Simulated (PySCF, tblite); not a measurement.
**C5H5BrNP: geometry, infrared bands and NMR shifts**

Aim: predict the infrared bands and NMR shifts of C5H5BrNP (`Cc1ccnc(Br)p1`).

The runs use tblite 0.8.0 and PySCF 2.14.0, with density-fitted response routines of our own; the level of theory stands in each step. All values are computed, except where a source is named. Atoms count from 0, in the outputs and in this text.

## Step 1: The molecule as given

13 atoms, charge 0, multiplicity 1; geometry from: force field or distance geometry start.

Bonds of the start (Å): C0–C1 1.49, C1–C2 1.39, C2–C3 1.39, C3–N4 1.36, N4–C5 1.35, C5–Br6 1.90, C5–P7 1.82, P7–C1 1.85, C0–H8 1.09, C0–H9 1.10, C0–H10 1.10, C2–H11 1.10, C3–H12 1.09.

## Step 2: Geometry optimisation with GFN2-xTB

What the job is given:

```
{"job": {"kind": "relax", "xc": "GFN2-xTB", "basis": "xTB"}, "charge": 0, "multiplicity": 1}
C     -2.131800    -0.443800     0.043000
C     -0.657000    -0.252500    -0.009100
C     -0.095900     1.019200     0.101600
C      1.263500     1.286100     0.058000
N      2.281800     0.391000    -0.050300
C      2.065500    -0.937800    -0.176200
Br     3.597600    -2.049500    -0.343700
P      0.432500    -1.744000    -0.178500
H     -2.604500     0.102200    -0.780000
H     -2.541700    -0.061500     0.995200
H     -2.434200    -1.494500    -0.044400
H     -0.779000     1.872400     0.206900
H      1.598900     2.313300     0.159500
```

On the command line:

```sh
OMP_NUM_THREADS=1 python probes_run.py task.json out
```

One launch serves the whole session: the jobs run in the order shown.

Standard output:

```text
step      E/eV     max force
  0    -618.65703    2.582
  1    -618.86961    1.256
  2    -618.93922    0.587
  3    -618.96463    0.567
  4    -618.98997    0.477
  5    -619.00192    0.296
  6    -619.01214    0.226
  7    -619.01636    0.133
  8    -619.01881    0.155
  9    -619.02045    0.131
 10    -619.02202    0.087
 11    -619.02330    0.084
 12    -619.02407    0.059
 13    -619.02443    0.050
 14    -619.02464    0.040
 15    -619.02481    0.037
 16    -619.02494    0.031
 17    -619.02505    0.038
 18    -619.02516    0.035
 19    -619.02529    0.040
 20    -619.02542    0.032
 21    -619.02550    0.019
 22    -619.02554    0.015
 23    -619.02558    0.013
 24    -619.02560    0.014
 25    -619.02562    0.013
 26    -619.02563    0.011
 27    -619.02564    0.008
```

The steps of the relaxation:

| step | energy from step 0 (eV) | largest force (eV/Å) |
| --- | --- | --- |
| 0 | 0.0000 | 2.5815 |
| 1 | -0.2126 | 1.2560 |
| 2 | -0.2822 | 0.5867 |
| 3 | -0.3076 | 0.5668 |
| 4 | -0.3329 | 0.4775 |
| 5 | -0.3449 | 0.2963 |
| 6 | -0.3551 | 0.2258 |
| 7 | -0.3593 | 0.1332 |
| 8 | -0.3618 | 0.1553 |
| 9 | -0.3634 | 0.1310 |
| 10 | -0.3650 | 0.0873 |
| 11 | -0.3663 | 0.0839 |
| 12 | -0.3670 | 0.0589 |
| 13 | -0.3674 | 0.0501 |
| 14 | -0.3676 | 0.0398 |
| 15 | -0.3678 | 0.0365 |
| 16 | -0.3679 | 0.0313 |
| 17 | -0.3680 | 0.0380 |
| 18 | -0.3681 | 0.0346 |
| 19 | -0.3683 | 0.0401 |
| 20 | -0.3684 | 0.0320 |
| 21 | -0.3685 | 0.0189 |
| 22 | -0.3685 | 0.0152 |
| 23 | -0.3686 | 0.0132 |
| 24 | -0.3686 | 0.0144 |
| 25 | -0.3686 | 0.0135 |
| 26 | -0.3686 | 0.0107 |
| 27 | -0.3686 | 0.0083 |

Distances of close pairs at the start and the end, largest changes first:

| bond | before (Å) | after (Å) | change (Å) |
| --- | --- | --- | --- |
| C1–P7 | 1.855 | 1.751 | -0.104 |
| C5–P7 | 1.821 | 1.752 | -0.069 |
| N4–C5 | 1.352 | 1.299 | -0.053 |
| C3–N4 | 1.360 | 1.321 | -0.039 |
| C5–Br6 | 1.900 | 1.919 | +0.019 |
| C2–H11 | 1.098 | 1.082 | -0.016 |
| C0–H9 | 1.105 | 1.090 | -0.015 |
| C0–C1 | 1.488 | 1.499 | +0.011 |

The end geometry stands in the next job.

## Step 3: Harmonic vibrations with GFN2-xTB

What the job is given:

```
{"job": {"kind": "ir", "xc": "GFN2-xTB", "basis": "xTB"}, "charge": 0, "multiplicity": 1}
C     -2.087664    -0.459597     0.039620
C     -0.601780    -0.266052    -0.002037
C     -0.081996     1.015355     0.098023
C      1.275865     1.290319     0.069655
N      2.225676     0.381246    -0.055073
C      1.943321    -0.881952    -0.163629
Br     3.471560    -2.029829    -0.335386
P      0.391787    -1.696507    -0.177763
H     -2.563469     0.087051    -0.774474
H     -2.492749    -0.077763     0.976671
H     -2.347076    -1.513017    -0.049145
H     -0.770576     1.842813     0.203921
H      1.632712     2.308420     0.151889
```

Standard output:

```text
mode    cm-1     km/mol
  1      64.0      0.51
  2      85.3      0.14
  3     168.6      0.21
  4     185.6      0.17
  5     253.6      1.97
  6     316.5      0.18
  7     330.2      0.01
  8     413.2      0.71
  9     446.1      5.66
 10     567.5      4.69
 11     602.8      3.84
 12     692.6      1.89
 13     801.1     28.72
 14     817.3      6.23
 15     875.0     78.29
 16     904.6      0.12
 17     993.6     14.68
 18    1012.7      7.31
 19    1124.6      0.41
 20    1171.9     18.77
 21    1222.3      3.82
 22    1296.4      3.68
 23    1371.0     51.70
 24    1398.2     13.75
 25    1467.0     16.39
 26    1467.9      6.21
 27    1484.6     35.37
 28    1532.2     39.93
 29    2999.2     12.14
 30    3011.5     12.03
 31    3027.4      9.32
 32    3057.2      7.57
 33    3066.2     40.18
```

The strongest bands and the atoms that carry them (share of the mass-weighted mode):

| cm⁻¹ | km/mol | atoms |
| --- | --- | --- |
| 801 | 28.7 | C5 24 %, P7 22 %, C2 21 %, N4 20 % |
| 875 | 78.3 | C5 52 %, C3 19 % |
| 1172 | 18.8 | C1 41 %, C3 14 %, C0 13 %, C5 10 % |
| 1371 | 51.7 | N4 27 %, C2 20 %, C5 20 %, H11 11 % |
| 1467 | 16.4 | H8 26 %, H9 25 %, C3 18 %, H10 12 % |
| 1485 | 35.4 | C3 39 %, H8 11 %, H9 11 % |
| 1532 | 39.9 | C2 33 %, N4 24 %, C1 20 %, C5 14 % |
| 3066 | 40.2 | H11 50 %, H12 42 % |

## Step 4: Nuclear shieldings: PBE0/pcSseg-1

Same as in step 3 but for these lines:

```diff
@@ -1,2 +1,2 @@
-{"job": {"kind": "ir", "xc": "GFN2-xTB", "basis": "xTB"}, "charge": 0, "multiplicity": 1}
+{"job": {"kind": "nmr", "xc": "PBE0", "basis": "pcSseg-1"}, "charge": 0, "multiplicity": 1}
 C     -2.087664    -0.459597     0.039620
```

Method: GIAO PBE0/pcSseg-1 NMR shielding, non-relativistic, gas phase.

Standard output:

```text
coarse grid: 57128 points
cycle   1  E = -3162.7028145291  dE =  1.212e-01  |g| = 7.620e-01  |ddm| = 3.815e+00
cycle   2  E = -3162.6703020899  dE =  3.251e-02  |g| = 6.290e-01  |ddm| = 7.859e-01
cycle   3  E = -3162.7180980233  dE = -4.780e-02  |g| = 3.181e-01  |ddm| = 7.072e-01
cycle   4  E = -3162.7438937014  dE = -2.580e-02  |g| = 7.523e-02  |ddm| = 3.514e-01
cycle   5  E = -3162.7450814373  dE = -1.188e-03  |g| = 2.689e-02  |ddm| = 8.421e-02
cycle   6  E = -3162.7452288027  dE = -1.474e-04  |g| = 7.622e-03  |ddm| = 2.871e-02
cycle   7  E = -3162.7452428045  dE = -1.400e-05  |g| = 2.658e-03  |ddm| = 1.112e-02
cycle   8  E = -3162.7452447522  dE = -1.948e-06  |g| = 8.698e-04  |ddm| = 3.699e-03
final grid: 118896 points
cycle   9  E = -3162.7452754530  dE =  3.247e-07  |g| = 1.410e-03  |ddm| = 2.789e-03
cycle  10  E = -3162.7452742480  dE =  1.205e-06  |g| = 2.438e-03  |ddm| = 4.218e-03
cycle  11  E = -3162.7452760102  dE = -1.762e-06  |g| = 2.669e-04  |ddm| = 2.849e-03
cycle  12  E = -3162.7452760274  dE = -1.720e-08  |g| = 3.713e-05  |ddm| = 2.773e-04
cycle  13  E = -3162.7452760277  dE = -3.297e-10  |g| = 9.248e-06  |ddm| = 4.133e-05
converged SCF energy = -3162.7452760277

GIAO shielding tensors (ppm)
atom      isotropic    diamagn.    paramagn.     s11        s22        s33       span
  0 C      159.772     244.802     -85.030    145.547    148.312    185.457     39.911
  1 C       -9.538     265.907    -275.445   -182.507    -22.563    176.456    358.963
  2 C       57.915     256.028    -198.113    -50.459     54.651    169.554    220.013
  3 C       35.319     250.865    -215.546    -54.084     21.389    138.653    192.736
  4 N      -97.946     329.359    -427.306   -400.497   -160.179    266.836    667.333
  5 C      -16.578     259.095    -275.673   -153.119     30.658     72.728    225.847
  6 Br    1677.634    3120.484   -1442.850   1049.997   1168.909   2813.998   1764.001
  7 P       99.554     967.119    -867.564   -111.788    -27.465    437.916    549.704
  8 H       28.877      28.334       0.543     24.576     27.218     34.837     10.262
  9 H       28.877      28.337       0.540     24.572     27.221     34.837     10.264
 10 H       29.055      28.701       0.354     24.334     29.347     33.484      9.150
 11 H       24.344      33.248      -8.903     21.022     23.232     28.778      7.756
 12 H       22.985      29.402      -6.418     18.412     23.842     26.701      8.289
```

It took 60 s on 1 thread of Intel Xeon Platinum 8375C at 2.90GHz, shared host; peak memory 0.79 GiB.

The references, computed at this level on geometries of the same kind, shield at (ppm): ¹H TMS 31.72, ¹³C TMS 186.9, ¹⁵N NH3 267.7, ³¹P H3PO4 318.4, ⁷⁹Br HBr 2622. Their shielding less the atom's gives the shift. The references are single molecules in the gas phase, so shifts against H2O, NH3, PH3, H3PO4 or CFCl3 are not on the usual liquid scales and can be off by tens of ppm. Atoms listed in one row are averaged.

| atoms | environment | σ (ppm) | δ (ppm) | δ scaled to CDCl3 |
| --- | --- | --- | --- | --- |
| C5 | aromatic carbon bearing bromine | -16.6 | 203.5 | 181.9 |
| C1 | substituted aromatic carbon | -9.5 | 196.5 | 189.8 |
| C3 | aromatic CH next to a ring nitrogen | 35.3 | 151.6 | 146.1 |
| C2 | aromatic CH | 57.9 | 129.0 | 124.0 |
| C0 | methyl carbon on an aromatic ring | 159.8 | 27.2 | 24.6 |
| H12 | hydrogen on an aromatic CH next to a ring nitrogen | 22.98 | 8.73 | 8.34 |
| H11 | hydrogen on an aromatic CH | 24.34 | 7.37 | 7.06 |
| H8, H9, H10 | hydrogen on a methyl carbon on an aromatic ring | 28.94 | 2.78 | 2.73 |
| N4 | pyridine-type ring nitrogen | -97.9 | 365.7 | – |
| Br6 | bromine bonded to C | 1678 | 944 | – |
| P7 | phosphorus bonded to 2 C, in a 6-membered ring | 99.6 | 218.8 | – |

The scaled column applies a straight-line fit of computed shieldings to shifts measured in CDCl3, with any fitted terms for Cl, Br or S neighbours (root-mean-square error 0.16 ppm for H, 1.9 ppm for C).

Charges from the same density, by scheme (e):

| atoms | Mulliken | IAO | Hirshfeld | ESP fit |
| --- | --- | --- | --- | --- |
| C0 | -0.15 | -0.42 | -0.12 | -0.71 |
| C1 | -0.55 | -0.16 | -0.03 | 0.67 |
| C2 | -0.06 | -0.18 | -0.05 | -0.80 |
| C3 | 0.13 | 0.01 | 0.03 | 0.57 |
| N4 | -0.35 | -0.25 | -0.15 | -0.62 |
| C5 | -0.14 | -0.14 | 0.01 | 0.38 |
| Br6 | -0.08 | 0.00 | -0.04 | -0.08 |
| P7 | 0.56 | 0.34 | 0.09 | -0.30 |

Mayer bond orders: C0–C1 1.07, C1–C2 1.38, C2–C3 1.42, C3–N4 1.45, N4–C5 1.49, C5–Br6 0.99, C5–P7 1.18, P7–C1 1.28.

Ring of atoms C1, C2, C3, N4, C5, P7: NICS(0) -6.9, NICS(1) -9.9, NICS(1)zz -23.3 ppm (means of both faces).

The fields below are evaluated on a grid from the run's orbitals.

Frontier orbitals at PBE0/pcSseg-1, with the share of their density that lies nearest to each atom:

| orbital | energy (eV) | lies on |
| --- | --- | --- |
| HOMO | -7.25 | Br6 36 %; P7 26 %; C5 12 % |
| LUMO | -2.12 | P7 38 %; C3 20 %; C1 15 % |

ELF in a plane through or near 11 of the atoms.

Ten even steps from '0' (0.00) to '9' (1.00):
```
0000000000000000000000000000
0000001000000000000000000000
0000135520003531000000000000
0001378861048997200000000000
0002677871069998200110000000
0026656261153287018995000000
0147767263545734049998000000
0147865781781175159994000000
0036763448274786762551000000
0001100479710428871352000000
0000017921611485555651000000
0000069987848326101210000000
0000047755267438710000000000
0000000017975499990000000000
0000000069994089991000000000
0000000189993038840000000000
0000000049981001000000000000
0000000000000000000000000000
0000000000000000000000000000
0000000000000000000000000000
```
The map spans 12.2 Å across and 9.8 Å up, centred on the molecule. Atoms in the plane (x, y in Å): C0 (2.1, 0.5), C1 (0.6, 0.3), C2 (0.1, -1.0), C3 (-1.3, -1.3), N4 (-2.2, -0.4), C5 (-2.0, 0.9), Br6 (-3.5, 2.0), P7 (-0.4, 1.7), H10 (2.3, 1.5), H11 (0.8, -1.8), H12 (-1.6, -2.3).

log10 of the density (e/Å³) in the same plane.

Values, 10 rows by 14 columns:
```
-4.0 -4.0 -3.3 -2.9 -3.3 -3.6 -3.3 -3.4 -4.0 -4.0 -4.0 -4.0 -4.0 -4.0
-4.0 -3.0 -2.0 -1.6 -1.9 -2.4 -2.1 -2.2 -2.8 -3.7 -4.0 -4.0 -4.0 -4.0
-3.3 -1.9 -0.7  0.0 -0.7 -1.3 -0.6 -0.8 -1.7 -2.1 -2.4 -3.4 -4.0 -4.0
-2.9 -1.4  0.0  2.0 -0.2 -0.3  1.2 -0.1 -1.1 -0.3 -0.8 -2.2 -4.0 -4.0
-3.4 -1.9 -1.0 -0.6  0.1  0.4 -0.3  0.2  0.0  0.6 -0.4 -1.9 -3.6 -4.0
-4.0 -3.3 -2.2 -0.7  0.7  0.2 -0.6  0.3 -0.1 -0.1 -0.5 -1.9 -3.6 -4.0
-4.0 -4.0 -2.9 -1.2 -0.3  0.6  0.3  0.7 -0.5 -1.6 -2.0 -2.7 -4.0 -4.0
-4.0 -4.0 -4.0 -2.6 -1.1  0.3 -0.6 -0.5 -0.7 -2.1 -3.3 -4.0 -4.0 -4.0
-4.0 -4.0 -4.0 -3.4 -2.1 -1.4 -2.0 -2.4 -2.5 -3.3 -4.0 -4.0 -4.0 -4.0
-4.0 -4.0 -4.0 -4.0 -3.9 -3.5 -3.8 -4.0 -4.0 -4.0 -4.0 -4.0 -4.0 -4.0
```
The map spans 12.2 Å across and 9.8 Å up, centred on the molecule. Atoms in the plane (x, y in Å): C0 (2.1, 0.5), C1 (0.6, 0.3), C2 (0.1, -1.0), C3 (-1.3, -1.3), N4 (-2.2, -0.4), C5 (-2.0, 0.9), Br6 (-3.5, 2.0), P7 (-0.4, 1.7), H10 (2.3, 1.5), H11 (0.8, -1.8), H12 (-1.6, -2.3).

On the surface of density 0.002 e/bohr³ the electrostatic potential runs from -1.45 V near N4 to 1.24 V near H11.

## Step 5: Results

| quantity | value |
| --- | --- |
| strongest single infrared mode (GFN2-xTB) | 875 cm⁻¹, 78 km/mol |
| zero-point energy (GFN2-xTB) | 54.6 kcal/mol |
| ¹³C shifts against TMS (PBE0/pcSseg-1) | 203.5, 196.5, 151.6, 129.0, 27.2 ppm |
| ¹H shifts against TMS (PBE0/pcSseg-1, means over atoms taken as alike) | 8.73, 7.37, 2.78 ppm |
| ¹⁵N shifts against NH3 (PBE0/pcSseg-1) | 365.7 ppm |
| ⁷⁹Br shifts against HBr (PBE0/pcSseg-1) | 944 ppm |
| ³¹P shifts against H3PO4 (PBE0/pcSseg-1) | 218.8 ppm |
| surface potential, least and greatest | -1.45 V and 1.24 V |

What this shows: Relaxing lowered the energy by 0.369 eV in 27 steps; the close pair that moved most is C1–P7, from 1.855 to 1.751 Å. No mode is imaginary among the 33: a minimum at this level. The strongest single mode, at 875 cm⁻¹, moves mainly C5. GFN2-xTB is a fitted tight-binding method: band positions and strengths are rough. Its intensities can rank the bands wrongly. C5 stands next to heavy halogen, whose spin-orbit shielding this run leaves out, so the computed shift lies too far downfield, most of all for carbon beside Br or I. At PBE0/pcSseg-1: Shielding is most anisotropic at Br6 (span 1764 ppm, paramagnetic term -1443 ppm). NICS(1)zz of -23 ppm above the planar ring from C1 marks a diatropic (aromatic) ring current. At PBE0/pcSseg-1, counted by nearest atom on the grid, the HOMO lies on Br6 36 %; P7 26 %, the LUMO on P7 38 %; C3 20 %. Spin-orbit coupling is left out, which matters for shieldings and couplings at and beside the heavy atoms.
